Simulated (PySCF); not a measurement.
# C3H9BO: a tour of settings

Which settings matter for C3H9BO (`BCCOC`)?

The runs use PySCF 2.14.0, with density-fitted response routines of our own; the level of theory stands in each step. All values are computed, except where a source is named. Atoms are numbered from 0 throughout.

### Step 1. Starting geometry

14 atoms, charge 0, multiplicity 1; geometry from: GFN2-xTB.

Bonds of the start (Å): B0–C1 1.56, C1–C2 1.52, C2–O3 1.41, O3–C4 1.40, B0–H5 1.17, B0–H6 1.17, C1–H7 1.09, C1–H8 1.09, C2–H9 1.10, C2–H10 1.10, C4–H11 1.09, C4–H12 1.10, C4–H13 1.10.

### Step 2. Nuclear shieldings: PBE0/pcSseg-1

What the job is given:

```
{"job": {"kind": "nmr", "xc": "PBE0", "basis": "pcSseg-1", "pop": false}, "charge": 0, "multiplicity": 1}
B      2.548875    -0.203530     0.007075
C      1.194844     0.530998     0.280674
C     -0.079506    -0.198583    -0.129436
O     -1.195384     0.578431     0.258334
C     -2.420458    -0.014650    -0.071617
H      2.574844    -1.265988    -0.479739
H      3.547565     0.327292     0.300648
H      1.195310     1.510733    -0.207080
H      1.115833     0.765869     1.347063
H     -0.129914    -1.186643     0.354668
H     -0.098172    -0.356939    -1.219466
H     -3.200692     0.664971     0.265783
H     -2.511799    -0.166377    -1.155513
H     -2.542024    -0.986056     0.426439
```

Level: GIAO PBE0/pcSseg-1 NMR shielding, non-relativistic, gas phase.

Run with:

```bash
OMP_NUM_THREADS=1 python probes_run.py task.json out
```

One launch serves the whole session: the jobs run in the order shown.

The program printed:

```text
coarse grid: 11016 points
cycle   1  E = -219.3684115622  dE =  3.197e-01  |g| = 5.499e-01  |ddm| = 3.000e+00
cycle   2  E = -219.3131429676  dE =  5.527e-02  |g| = 7.860e-01  |ddm| = 1.146e+00
cycle   3  E = -219.4289207839  dE = -1.158e-01  |g| = 7.864e-02  |ddm| = 7.324e-01
cycle   4  E = -219.4299768842  dE = -1.056e-03  |g| = 2.959e-02  |ddm| = 6.828e-02
cycle   5  E = -219.4301819369  dE = -2.051e-04  |g| = 5.025e-03  |ddm| = 2.533e-02
cycle   6  E = -219.4301876638  dE = -5.727e-06  |g| = 1.388e-03  |ddm| = 4.820e-03
final grid: 104392 points
cycle   7  E = -219.4696540798  dE = -2.776e-05  |g| = 1.092e-02  |ddm| = 2.153e-02
cycle   8  E = -219.4696349110  dE =  1.917e-05  |g| = 1.517e-02  |ddm| = 1.574e-02
cycle   9  E = -219.4696775167  dE = -4.261e-05  |g| = 1.327e-03  |ddm| = 9.344e-03
cycle  10  E = -219.4696779056  dE = -3.889e-07  |g| = 1.351e-04  |ddm| = 1.272e-03
cycle  11  E = -219.4696779096  dE = -3.950e-09  |g| = 4.988e-05  |ddm| = 1.569e-04
cycle  12  E = -219.4696779102  dE = -6.001e-10  |g| = 1.632e-05  |ddm| = 4.741e-05
converged SCF energy = -219.4696779102

GIAO shielding tensors (ppm)
atom      isotropic    diamagn.    paramagn.     s11        s22        s33       span
  0 B        9.924     191.140    -181.216    -72.340    -31.022    133.134    205.474
  1 C      147.926     250.233    -102.307    119.440    159.561    164.776     45.336
  2 C      109.318     247.374    -138.057     68.828     91.283    167.841     99.013
  3 O      300.189     397.279     -97.089    269.643    303.008    327.917     58.273
  4 C      125.766     243.719    -117.952     95.724     98.311    183.264     87.541
  5 H       23.794      29.201      -5.407     15.019     27.932     28.432     13.413
  6 H       23.670      28.791      -5.121     15.898     27.082     28.030     12.132
  7 H       29.513      30.428      -0.915     25.025     29.181     34.334      9.310
  8 H       29.640      30.466      -0.826     25.141     29.361     34.418      9.277
  9 H       28.016      32.488      -4.472     24.869     26.915     32.263      7.394
 10 H       28.002      32.390      -4.388     24.993     26.977     32.035      7.042
 11 H       27.771      28.244      -0.473     23.842     25.534     33.937     10.095
 12 H       28.323      29.110      -0.788     24.826     26.025     34.116      9.290
 13 H       28.314      29.141      -0.827     24.829     26.020     34.094      9.265
```

Wall time 8.2 s (1 thread of Arm Neoverse V1, shared host); peak memory 0.65 GiB.

Shifts follow as δ = σ(reference) − σ, with reference shieldings (ppm) from runs at the same level and on the same kind of geometry: ¹H TMS 31.72, ¹³C TMS 186.9, ¹⁷O H2O 336.1, ¹¹B BF3·OEt2 100.1. The references are single molecules in the gas phase, so shifts against H2O, NH3, PH3, H3PO4 or CFCl3 are not on the usual liquid scales and can be off by tens of ppm. Atoms listed in one row are averaged.

```tsv
atoms	environment	σ (ppm)	δ (ppm)	δ scaled to CDCl3
C2	sp3 CH2 bonded to O	109.3	77.6	73.8
C4	methyl carbon bonded to O	125.8	61.2	57.8
C1	sp3 CH2 bonded to B	147.9	39.0	36.1
H5, H6	hydrogen on a boron bonded to C	23.73	7.98	–
H9, H10	hydrogen on an sp3 CH2 bonded to O	28.01	3.71	3.60
H11, H12, H13	hydrogen on a methyl carbon bonded to O	28.14	3.58	3.48
H7, H8	hydrogen on an sp3 CH2 bonded to B	29.58	2.14	2.12
B0	boron bonded to C, 2 H	9.9	90.1	–
O3	ether oxygen	300.2	35.9	–
```

The scaled column applies a straight-line fit of computed shieldings to shifts measured in CDCl3 (root-mean-square error 0.16 ppm for H, 1.9 ppm for C).

### Step 3. J couplings: wB97X/cc-pVDZ

Settings changed since step 2:

```diff
@@ -1,2 +1,2 @@
-{"job": {"kind": "nmr", "xc": "PBE0", "basis": "pcSseg-1", "pop": false}, "charge": 0, "multiplicity": 1}
+{"job": {"kind": "j", "xc": "wB97X", "basis": "cc-pVDZ", "scf": {"damp": 0.1}}, "charge": 0, "multiplicity": 1}
 B      2.548875    -0.203530     0.007075
```

Level: wB97X/cc-pVDZ indirect spin-spin coupling, non-relativistic, gas phase.

The program printed:

```text
damping 0.10 in the first 6 cycles
final grid: 104392 points
cycle   1  E = -219.6468224127  dE =  5.701e-01  |g| = 5.668e-01  |ddm| = 6.232e+00
cycle   2  E = -219.6728072371  dE = -2.598e-02  |g| = 4.831e-01  |ddm| = 1.290e+00
cycle   3  E = -219.6827604957  dE = -9.953e-03  |g| = 4.285e-01  |ddm| = 1.023e+00
cycle   4  E = -219.6884883233  dE = -5.728e-03  |g| = 3.858e-01  |ddm| = 9.179e-01
cycle   5  E = -219.6938641876  dE = -5.376e-03  |g| = 3.469e-01  |ddm| = 8.193e-01
cycle   6  E = -219.6883833379  dE =  5.481e-03  |g| = 3.866e-01  |ddm| = 8.205e-01
cycle   7  E = -219.6830553176  dE =  5.328e-03  |g| = 4.282e-01  |ddm| = 9.142e-01
cycle   8  E = -219.7145686211  dE = -3.151e-02  |g| = 3.361e-03  |ddm| = 4.862e-01
cycle   9  E = -219.7145717817  dE = -3.161e-06  |g| = 1.228e-03  |ddm| = 7.683e-03
cycle  10  E = -219.7145722203  dE = -4.386e-07  |g| = 2.901e-04  |ddm| = 2.580e-03
cycle  11  E = -219.7145722691  dE = -4.884e-08  |g| = 6.560e-05  |ddm| = 1.049e-03
cycle  12  E = -219.7145722718  dE = -2.667e-09  |g| = 1.430e-05  |ddm| = 2.541e-04
cycle  13  E = -219.7145722719  dE = -1.060e-10  |g| = 5.591e-06  |ddm| = 5.546e-05
converged SCF energy = -219.7145722719

Indirect spin-spin couplings (Hz)
  i      j    bonds     total        FC       PSO       DSO        SD
  0 B    1 C    1     45.675    47.386    -2.141     0.154     0.275
  0 B    2 C    2      1.073     1.116    -0.028    -0.003    -0.011
  0 B    3 O    3     -4.935    -4.834    -0.095     0.045    -0.050
  0 B    5 H    1    100.671   101.561    -2.000     0.415     0.694
  0 B    6 H    1    103.109   103.957    -1.926     0.383     0.696
  0 B    7 H    2     -0.864    -0.620    -0.042    -0.333     0.131
  0 B    8 H    2     -1.055    -0.850    -0.024    -0.321     0.140
  0 B    9 H    3      1.268     1.457    -0.138    -0.023    -0.027
  0 B   10 H    3      0.796     0.979    -0.098    -0.058    -0.027
  1 C    2 C    1     49.930    50.192    -0.479     0.217         -
  1 C    3 O    2     -7.524    -7.585     0.073    -0.011         -
  1 C    4 C    3      4.571     4.646     0.020    -0.095         -
  1 C    5 H    2      2.240     2.729    -0.322    -0.167         -
  1 C    6 H    2      4.108     4.596    -0.327    -0.161         -
  1 C    7 H    1    113.453   111.522     1.095     0.835         -
  1 C    8 H    1    112.995   111.054     1.101     0.840         -
  1 C    9 H    2      0.095     0.170     0.059    -0.135         -
  1 C   10 H    2      0.049     0.122     0.062    -0.135         -
  1 C   12 H    4     -0.224    -0.139     0.189    -0.274         -
  1 C   13 H    4     -0.230    -0.145     0.188    -0.273         -
  2 C    3 O    1     10.224    10.714    -0.357    -0.133         -
  2 C    4 C    2     -1.692    -1.407    -0.245    -0.040         -
  2 C    5 H    3      5.690     5.539     0.038     0.113         -
  2 C    6 H    3      7.044     7.154     0.163    -0.273         -
  2 C    7 H    2     -2.801    -2.744     0.004    -0.060         -
  2 C    8 H    2     -2.965    -2.928     0.020    -0.056         -
  2 C    9 H    1    129.734   128.784    -0.077     1.028         -
  2 C   10 H    1    129.648   128.699    -0.076     1.026         -
  2 C   11 H    3      8.429     8.662     0.382    -0.615         -
  2 C   12 H    3      1.964     1.991    -0.001    -0.026         -
  2 C   13 H    3      1.886     1.915     0.001    -0.030         -
  3 O    4 C    1      8.545     9.260    -0.603    -0.112         -
  3 O    5 H    4      0.288     0.279    -0.108     0.117         -
  3 O    6 H    4     -0.972    -0.974    -0.116     0.118         -
  3 O    7 H    3     -1.637    -1.502    -0.079    -0.056         -
  3 O    8 H    3     -2.234    -2.087    -0.071    -0.077         -
  3 O    9 H    2     -2.455    -2.056    -0.507     0.108         -
  3 O   10 H    2     -2.489    -2.085    -0.512     0.108         -
  3 O   11 H    2    -10.767   -10.139    -0.722     0.094         -
  3 O   12 H    2     -2.625    -2.081    -0.699     0.155         -
  3 O   13 H    2     -2.666    -2.124    -0.697     0.155         -
  4 C    7 H    4     -0.307    -0.203     0.216    -0.321         -
  4 C    8 H    4     -0.273    -0.168     0.216    -0.320         -
  4 C    9 H    3      1.833     1.852     0.019    -0.038         -
  4 C   10 H    3      1.762     1.784     0.022    -0.043         -
  4 C   11 H    1    123.756   122.934     0.081     0.740         -
  4 C   12 H    1    125.126   124.210     0.140     0.775         -
  4 C   13 H    1    125.085   124.171     0.139     0.775         -
  5 H    6 H    2      2.697     3.831     1.065    -2.200         -
  5 H    7 H    3      0.931     1.643     1.047    -1.759         -
  5 H    8 H    3      0.775     1.465     1.031    -1.721         -
  5 H    9 H    4      0.448     0.192    -0.423     0.679         -
  5 H   10 H    4      0.364     0.168    -0.295     0.492         -
  5 H   11 H    6     -0.206     0.048     0.609    -0.863         -
  6 H    7 H    3      1.119     1.267     0.393    -0.541         -
  6 H    8 H    3      1.017     1.166     0.401    -0.550         -
  6 H    9 H    4     -0.534    -0.111     0.606    -1.029         -
  6 H   10 H    4     -0.568    -0.154     0.619    -1.033         -
  6 H   12 H    6     -0.240    -0.009     0.479    -0.710         -
  6 H   13 H    6     -0.238    -0.009     0.472    -0.701         -
  7 H    8 H    2    -13.977   -13.844     1.688    -1.822         -
  7 H    9 H    3      8.176     9.112     1.859    -2.794         -
  7 H   10 H    3      3.093     3.114     0.291    -0.313         -
  7 H   11 H    5     -0.345    -0.044     0.643    -0.944         -
  7 H   12 H    5     -0.239    -0.015     0.468    -0.691         -
  7 H   13 H    5     -0.391     0.036     0.970    -1.397         -
  8 H    9 H    3      2.420     2.491     0.392    -0.464         -
  8 H   10 H    3      8.074     9.007     1.859    -2.792         -
  8 H   11 H    5     -0.344    -0.049     0.624    -0.919         -
  8 H   12 H    5     -0.415     0.012     0.969    -1.397         -
  8 H   13 H    5     -0.248    -0.019     0.477    -0.707         -
  9 H   10 H    2     -5.213    -4.826     1.435    -1.822         -
  9 H   11 H    4     -0.783    -0.159     1.269    -1.893         -
  9 H   12 H    4      0.502     0.705     0.512    -0.715         -
  9 H   13 H    4      0.951     0.510    -1.030     1.471         -
 10 H   11 H    4     -0.782    -0.159     1.265    -1.888         -
 10 H   12 H    4      0.943     0.503    -1.028     1.467         -
 10 H   13 H    4      0.491     0.705     0.536    -0.749         -
 11 H   12 H    2     -7.207    -6.566     1.974    -2.615         -
 11 H   13 H    2     -7.210    -6.569     1.974    -2.614         -
 12 H   13 H    2     -5.058    -4.517     1.865    -2.407         -
```

Wall time 15 s (1 thread of Arm Neoverse V1, shared host); peak memory 0.6 GiB.

The basis is not made for couplings: without tight functions at the nuclei these values are rough.

A choice of the couplings up to four bonds, sorted by the number of bonds, with means over like pairs; isotopes 11B, 13C, 1H, 17O:

```tsv
pair	bonds	J (Hz)	Fermi contact (Hz)	dihedral (°)
C2–H9	1	129.7	128.7	–
C4–H11	1	124.7	123.8	–
C1–H7	1	113.2	111.3	–
B0–H5	1	101.9	102.8	–
C1–C2	1	49.9	50.2	–
B0–C1	1	45.7	47.4	–
C2–O3	1	10.2	10.7	–
O3–C4	1	8.5	9.3	–
H7–H8	2	-14.0	-13.8	–
C1–O3	2	-7.5	-7.6	–
H11–H12	2	-6.5	-5.9	–
O3–H11	2	-5.4	-4.8	–
H9–H10	2	-5.2	-4.8	–
C1–H5	2	3.2	3.7	–
C2–H7	2	-2.9	-2.8	–
H5–H6	2	2.7	3.8	–
O3–H9	2	-2.5	-2.1	–
H7–H9	3	8.1	9.1	-179
C2–H5	3	6.4	6.3	–
B0–O3	3	-4.9	-4.8	177
C1–C4	3	4.6	4.6	-180
C2–H11	3	4.1	4.2	–
H7–H10	3	2.8	2.8	62
O3–H7	3	-1.9	-1.8	-59
C4–H9	3	1.8	1.8	-59
B0–H9	3	1.0	1.2	56
```

Where two rows join the same classes of atoms, they are different kinds of pair (such as cis and trans), each a mean over its own pairs alone.

Means hide unlike values in this fixed geometry: O3–H11 from -10.8 to -2.6 Hz; C2–H11 from 1.9 to 8.4 Hz. They hold only if the pairs exchange fast.

The spin-dipole term was solved for some atoms only; pairs without it lack that part.

The response was solved for the nuclei of B, C, H alone, so couplings that need other nuclei can be missing.

Quadrupole couplings from the field gradients of the same density:

```tsv
atom	isotope	eQq/h (MHz)	η
O3	17O	11.4	0.94
B0	11B	5.439	0.08
```

Joined with the shifts from before (PBE0/pcSseg-1, scaled to CDCl3 for protons on carbon, raw for the others), the couplings predict the line list below for 400 MHz. Couplings to quadrupolar nuclei are left out.

The letters are first-order; like nuclei with unlike couplings give more lines.

(Continued in part 2 of 2.)
